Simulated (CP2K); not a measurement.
# CH5OPSi (SMILES O=C[SiH2]P), step by step, part 3 of 3

CP2K 2026.2. The steps go on from the part before.

### 4 A band of images between two shapes at GFN0-xTB (band type D-NEB, end cart set, images 5, spring 0.01 Eh/bohr^2) (run 3)

File start.xyz:

```xyz
9

O      5.529621     5.726034     3.986078
C      5.341770     6.313068     5.016206
Si     6.347786     6.311372     6.604172
P      5.320541     5.085741     8.123074
H      4.402222     6.936423     5.141889
H      6.437754     7.693656     7.014364
H      7.677807     5.817608     6.329949
H      5.119807     4.006344     7.258890
H      4.065810     5.632095     7.841293
```

File end.xyz:

```xyz
9

O      4.058191     6.256862     5.023254
C      5.199704     6.604458     5.143560
Si     6.309178     6.237440     6.627353
P      5.086740     5.310188     8.213922
H      5.694598     7.204004     4.325743
H      6.887806     7.502876     7.019865
H      7.386742     5.406570     6.143444
H      5.608340     4.028916     8.023578
H      4.022192     5.078036     7.333613
```

File molecule.inp:

```
&FORCE_EVAL
    METHOD QUICKSTEP
    &DFT
        CHARGE 0
        MULTIPLICITY 1
        # Quickstep
        &QS
            METHOD XTB
            EPS_DEFAULT 1.0E-10
            &XTB
                GFN_TYPE 0
                CHECK_ATOMIC_CHARGES F
            &END XTB
        &END QS
        # isolated system
        &POISSON
            PERIODIC NONE
            POISSON_SOLVER ANALYTIC
        &END POISSON
        # SCF settings
        &SCF
            SCF_GUESS ATOMIC
            EPS_SCF 1.0E-06
            MAX_SCF 150
            ADDED_MOS 8
            &DIAGONALIZATION
                ALGORITHM STANDARD
            &END DIAGONALIZATION
            &MIXING
                METHOD DIRECT_P_MIXING
                ALPHA 0.4
            &END MIXING
            &SMEAR ON
                METHOD FERMI_DIRAC
                ELECTRONIC_TEMPERATURE [K] 300
            &END SMEAR
        &END SCF
        &PRINT
            &MULLIKEN OFF
            &END MULLIKEN
            &HIRSHFELD OFF
            &END HIRSHFELD
        &END PRINT
    &END DFT
    # atoms, cell and kinds
    &SUBSYS
        # box in angstrom
        &CELL
            ABC [angstrom] 11.7 11.7 12.2
            PERIODIC NONE
        &END CELL
        &TOPOLOGY
            COORD_FILE_NAME start.xyz
            COORD_FILE_FORMAT XYZ
        &END TOPOLOGY
    &END SUBSYS
&END FORCE_EVAL

# ionic moves
&MOTION
    &BAND
        BAND_TYPE D-NEB
        NUMBER_OF_REPLICA 5
        K_SPRING 0.01
        ROTATE_FRAMES T
        ALIGN_FRAMES T
        &CONVERGENCE_CONTROL
            MAX_FORCE 0.001
            RMS_FORCE 0.0007
            MAX_DR 0.005
            RMS_DR 0.003
        &END CONVERGENCE_CONTROL
        &OPTIMIZE_BAND
            OPT_TYPE DIIS
            &DIIS
                MAX_STEPS 100
                N_DIIS 3
                NO_LS T
                STEPSIZE 1.0
                MAX_STEPSIZE 2.0
            &END DIIS
        &END OPTIMIZE_BAND
        &REPLICA
            COORD_FILE_NAME start.xyz
        &END REPLICA
        &REPLICA
            COORD_FILE_NAME end.xyz
        &END REPLICA
        &PROGRAM_RUN_INFO
            INITIAL_CONFIGURATION_INFO T
        &END PROGRAM_RUN_INFO
        &CONVERGENCE_INFO ON
        &END CONVERGENCE_INFO
    &END BAND
    # extra output
    &PRINT
        &RESTART OFF
        &END RESTART
        &RESTART_HISTORY OFF
        &END RESTART_HISTORY
    &END PRINT
&END MOTION

&GLOBAL
    PROJECT_NAME molecule
    RUN_TYPE BAND
    PRINT_LEVEL LOW
&END GLOBAL
```

Launch:

```
OMP_NUM_THREADS=1 cp2k.psmp molecule.inp > molecule.out
```

Log:

```text
CP2K| version string:                                       CP2K version 2026.2
 CP2K| Input file name                                              molecule.inp

 GLOBAL| Basis set file name                                           BASIS_SET
 GLOBAL| Potential file name                                           POTENTIAL
 GLOBAL| Coordinate file name                                          start.xyz
 GLOBAL| Method name                                                        CP2K
 GLOBAL| Project name                                                   molecule
 GLOBAL| Run type                                                           BAND
 GLOBAL| FFT library                                                       FFTW3
 GLOBAL| Diagonalization library                                       ScaLAPACK
 GLOBAL| Global print level                                                  LOW
 GLOBAL| Total number of message passing processes                             1
 GLOBAL| Number of threads for this process                                    1
 GLOBAL| CPU model name                                 Intel(R) Xeon(R) 6975P-C

 GENERATE|  Preliminary Number of Bonds generated:                             0
 GENERATE|  Achieved consistency in connectivity generation.

 TOTAL NUMBERS AND MAXIMUM NUMBERS

  Total number of            - Atomic kinds:                                   5
                             - Atoms:                                          9
                             - Shell sets:                                    20
                             - Shells:                                        20
                             - Primitive Cartesian functions:                140
                             - Cartesian basis functions:                     38
                             - Spherical basis functions:                     36

  Maximum angular momentum of the orbital basis functions:                     2
                        added MOs                                         8    0
                        --------------------------------------------------------
                        Smear method:                                FERMI_DIRAC
                        Electronic temperature [K]:                        300.0
                        Electronic temperature [a.u.]:                  9.50E-04
                        Accuracy threshold:                             1.00E-10
                        --------------------------------------------------------
                        No outer SCF
 NEB| Replica_env Setup. START
  (   0 :    0,   0)
 NEB| Replica_env Setup. END

 *******************************************************************************
 *******************************************************************************
 **                                                                           **
 **  ########     ###    ##    ## ########    Nudged Elastic Band Method      **
 **  ##     ##   ## ##   ###   ## ##     ##   String Method                   **
 **  ##     ##  ##   ##  ####  ## ##     ##                                   **
 **  ########  ##     ## ## ## ## ##     ##   Number of Images :            5 **
 **  ##     ## ######### ##  #### ##     ##   Number of Replicas:           1 **
 **  ##     ## ##     ## ##   ### ##     ##   Number of Procs/Rep:          1 **
 **  ########  ##     ## ##    ## ########                                    **
 **                                           T. Laino  2009 - 2015           **
 *******************************************************************************
 *******************************************************************************

 NEB| Building initial set of coordinates. START
 NEB| The number of replica in the input is different from the number
 NEB| of replica requested for NEB. More Replica will be interpolated.
 NEB| Therefore the possibly provided velocities will not be read.

 NEB|***************************************************************************
 NEB| Geometry for Replica Nr. 1 in Angstrom
 NEB|          O         5.529621000    5.726034000    3.986078000
 NEB|          C         5.341770000    6.313068000    5.016206000
 NEB|         Si         6.347786000    6.311372000    6.604172000
[... 5 lines of this table left out ...]
 NEB|          H         4.065810000    5.632095000    7.841293000
 NEB|***************************************************************************

 NEB|***************************************************************************
 NEB| Geometry for Replica Nr. 2 in Angstrom
 NEB|          O         4.058191000    6.256862000    5.023254000
 NEB|          C         5.199704000    6.604458000    5.143560000
 NEB|         Si         6.309178000    6.237440000    6.627353000
[... 5 lines of this table left out ...]
 NEB|          H         4.022192000    5.078036000    7.333613000
 NEB|***************************************************************************
 NEB| Mapping between input and requested replica so far
 NEB|  1,  2, ... = input replica in sections order,
 NEB| -1, -2, ... = added replica in insertion order (if any),
 NEB|           0 = yet to be completed replica (if any)
 NEB|           1        2        0        0        0
 NEB| Interpolating 3 missing replica by stepwise bisection of distance.

 NEB| Interpolating Nr. 3 missing Replica; next between Replica Nr. 1 and 2.

[... 75 lines left out ...]
 BAND TOTAL ENERGY [au]        =                              -61.82693624540228
[... 50 lines left out ...]
 BAND TOTAL ENERGY [au]        =                              -61.85881366879700
[... 50 lines left out ...]
 BAND TOTAL ENERGY [au]        =                              -61.86198222313605
[... 50 lines left out ...]
 BAND TOTAL ENERGY [au]        =                              -61.86439297105741
[... 50 lines left out ...]
 BAND TOTAL ENERGY [au]        =                              -61.86498185774985
[... 50 lines left out ...]
 BAND TOTAL ENERGY [au]        =                              -61.86523705417068
[... 50 lines left out ...]
 BAND TOTAL ENERGY [au]        =                              -61.86537264288211
[... 50 lines left out ...]
 BAND TOTAL ENERGY [au]        =                              -61.86546151990983
[... 50 lines left out ...]
 BAND TOTAL ENERGY [au]        =                              -61.86556106135779
[... 50 lines left out ...]
 BAND TOTAL ENERGY [au]        =                              -61.86566851680200
[... 50 lines left out ...]
 BAND TOTAL ENERGY [au]        =                              -61.86571301082506
[... 50 lines left out ...]
 BAND TOTAL ENERGY [au]        =                              -61.86576604458670
[... 50 lines left out ...]
 BAND TOTAL ENERGY [au]        =                              -61.86581103961070
[... 50 lines left out ...]
 BAND TOTAL ENERGY [au]        =                              -61.86584547667027
[... 50 lines left out ...]
 BAND TOTAL ENERGY [au]        =                              -61.86588122724322
[... 50 lines left out ...]
 BAND TOTAL ENERGY [au]        =                              -61.86591694080268
[... 50 lines left out ...]
 BAND TOTAL ENERGY [au]        =                              -61.86591524305588
[... 50 lines left out ...]
 BAND TOTAL ENERGY [au]        =                              -61.86595276214179
[... 50 lines left out ...]
 BAND TOTAL ENERGY [au]        =                              -61.86597719008093
[... 50 lines left out ...]
 BAND TOTAL ENERGY [au]        =                              -61.86600751090929
[... 50 lines left out ...]
 BAND TOTAL ENERGY [au]        =                              -61.86602083908534
[... 50 lines left out ...]
 BAND TOTAL ENERGY [au]        =                              -61.86603193876545
[... 50 lines left out ...]
 BAND TOTAL ENERGY [au]        =                              -61.86605513652266
[... 50 lines left out ...]
 BAND TOTAL ENERGY [au]        =                              -61.86606236748893
[... 50 lines left out ...]
 BAND TOTAL ENERGY [au]        =                              -61.86605796616111
[... 50 lines left out ...]
 BAND TOTAL ENERGY [au]        =                              -61.86607704243939
[... 50 lines left out ...]
 BAND TOTAL ENERGY [au]        =                              -61.86609657762874
[... 50 lines left out ...]
 BAND TOTAL ENERGY [au]        =                              -61.86610563728721
[... 50 lines left out ...]
 BAND TOTAL ENERGY [au]        =                              -61.86610562786629
[... 50 lines left out ...]
 BAND TOTAL ENERGY [au]        =                              -61.86611703012505
[... 50 lines left out ...]
 BAND TOTAL ENERGY [au]        =                              -61.86613367393480
[... 50 lines left out ...]
 BAND TOTAL ENERGY [au]        =                              -61.86613958838815
[... 8 lines left out ...]
 *******************************************************************************
 BAND TYPE                     =                                           D-NEB
 BAND TYPE OPTIMIZATION        =                                              SD
 STEP NUMBER                   =                                              96
 NUMBER OF NEB REPLICA         =                                               5
 DISTANCES REP =        1.683678        1.610314        1.577693        1.678819
 ENERGIES [au] =      -12.373983      -12.373410      -12.372451      -12.372722
                      -12.373596
 BAND TOTAL ENERGY [au]        =                              -61.86612948394665
 *******************************************************************************
 *******************************************************************************
 RMS DISPLACEMENT              =      0.0005657496     [    0.0030000000 ] (YES)
 MAX DISPLACEMENT              =      0.0029312910     [    0.0050000000 ] (YES)
 RMS FORCE                     =      0.0008317652     [    0.0007000000 ] ( NO)
 MAX FORCE                     =      0.0037801361     [    0.0010000000 ] ( NO)
 *******************************************************************************

 *******************************************************************************
 BAND TYPE                     =                                           D-NEB
 BAND TYPE OPTIMIZATION        =                                              SD
 STEP NUMBER                   =                                              97
 NUMBER OF NEB REPLICA         =                                               5
 DISTANCES REP =        1.683574        1.610603        1.577680        1.678408
 ENERGIES [au] =      -12.373983      -12.373405      -12.372454      -12.372719
                      -12.373596
 BAND TOTAL ENERGY [au]        =                              -61.86612536684418
 *******************************************************************************
 *******************************************************************************
 RMS DISPLACEMENT              =      0.0008317652     [    0.0030000000 ] (YES)
 MAX DISPLACEMENT              =      0.0037801361     [    0.0050000000 ] (YES)
 RMS FORCE                     =      0.0008934108     [    0.0007000000 ] ( NO)
 MAX FORCE                     =      0.0043394118     [    0.0010000000 ] ( NO)
 *******************************************************************************

 *******************************************************************************
 BAND TYPE                     =                                           D-NEB
 BAND TYPE OPTIMIZATION        =                                            DIIS
 STEP NUMBER                   =                                              98
 NUMBER OF NEB REPLICA         =                                               5
 DISTANCES REP =        1.683074        1.610738        1.577667        1.677816
 ENERGIES [au] =      -12.373983      -12.373408      -12.372455      -12.372724
                      -12.373596
 BAND TOTAL ENERGY [au]        =                              -61.86613421063723
 *******************************************************************************
 *******************************************************************************
 RMS DISPLACEMENT              =      0.0004275071     [    0.0030000000 ] (YES)
 MAX DISPLACEMENT              =      0.0020764575     [    0.0050000000 ] (YES)
 RMS FORCE                     =      0.0004553061     [    0.0007000000 ] (YES)
 MAX FORCE                     =      0.0017059253     [    0.0010000000 ] ( NO)
 *******************************************************************************

 *******************************************************************************
 BAND TYPE                     =                                           D-NEB
 BAND TYPE OPTIMIZATION        =                                              SD
 STEP NUMBER                   =                                              99
 NUMBER OF NEB REPLICA         =                                               5
 DISTANCES REP =        1.683943        1.610792        1.577569        1.678491
 ENERGIES [au] =      -12.373983      -12.373413      -12.372454      -12.372730
                      -12.373596
 BAND TOTAL ENERGY [au]        =                              -61.86614334209595
 *******************************************************************************
 *******************************************************************************
 RMS DISPLACEMENT              =      0.0004553061     [    0.0030000000 ] (YES)
 MAX DISPLACEMENT              =      0.0017059253     [    0.0050000000 ] (YES)
 RMS FORCE                     =      0.0005605410     [    0.0007000000 ] (YES)
 MAX FORCE                     =      0.0031414619     [    0.0010000000 ] ( NO)
 *******************************************************************************

 *******************************************************************************
 BAND TYPE                     =                                           D-NEB
 BAND TYPE OPTIMIZATION        =                                              SD
 STEP NUMBER                   =                                             100
 NUMBER OF NEB REPLICA         =                                               5
 DISTANCES REP =        1.684574        1.610597        1.577414        1.678930
 ENERGIES [au] =      -12.373983      -12.373416      -12.372449      -12.372732
                      -12.373596
 BAND TOTAL ENERGY [au]        =                              -61.86614292510195
 *******************************************************************************
 *******************************************************************************
 RMS DISPLACEMENT              =      0.0005605410     [    0.0030000000 ] (YES)
 MAX DISPLACEMENT              =      0.0031414619     [    0.0050000000 ] (YES)
 RMS FORCE                     =      0.0007641948     [    0.0007000000 ] ( NO)
 MAX FORCE                     =      0.0043893601     [    0.0010000000 ] ( NO)
 *******************************************************************************

 dump_neb_final: Band task not yet converged, writing XYZ trajectory anyway:
  molecule-FINAL-1.xyz

 dump_neb_final: Done!

 MEMORY| Estimated peak process memory [MiB]                                 196

 -------------------------------------------------------------------------------
 -                                                                             -
 -                                T I M I N G                                  -
 -                                                                             -
 -------------------------------------------------------------------------------
 SUBROUTINE                       CALLS  ASD         SELF TIME        TOTAL TIME
                                MAXIMUM       AVERAGE  MAXIMUM  AVERAGE  MAXIMUM
 CP2K                                 1  1.0    0.003    0.003    3.606    3.606
 neb                                  1  2.0    3.540    3.540    3.592    3.592
 -------------------------------------------------------------------------------

 -------------------------------------------------------------------------------
```

Wall time 4.5 s (1 thread of Intel Xeon 6975P-C (Granite Rapids), shared host); peak memory 0.19 GiB.

The iterations ended before the threshold was met.

### 5 Results

This closing draws on all 3 parts.

```
                                                  quantity                      value
                  run 1, GFN0-xTB: total energy at the end               -12.37398 Eh
run 1, GFN0-xTB: dipole moment (from atomic charges alone)                     2.29 D
                        run 1, GFN0-xTB: dispersion energy               -7.11 kJ/mol
                  run 2, GFN0-xTB: total energy at the end               -12.37360 Eh
run 2, GFN0-xTB: dipole moment (from atomic charges alone)                     1.37 D
                        run 2, GFN0-xTB: dispersion energy               -7.12 kJ/mol
                                           run 3, GFN0-xTB  no result (not converged)
```

The dipole (run 1, GFN0-xTB) comes from point charges on the atoms alone, without atomic dipoles, so it is partial. The optimisation (run 1, GFN0-xTB) took 23 steps and changed the energy by -0.060 eV. The dipole (run 2, GFN0-xTB) comes from point charges on the atoms alone, without atomic dipoles, so it is partial. The optimisation (run 2, GFN0-xTB) took 65 steps and changed the energy by -0.080 eV. 1 of the 3 runs did not end normally.
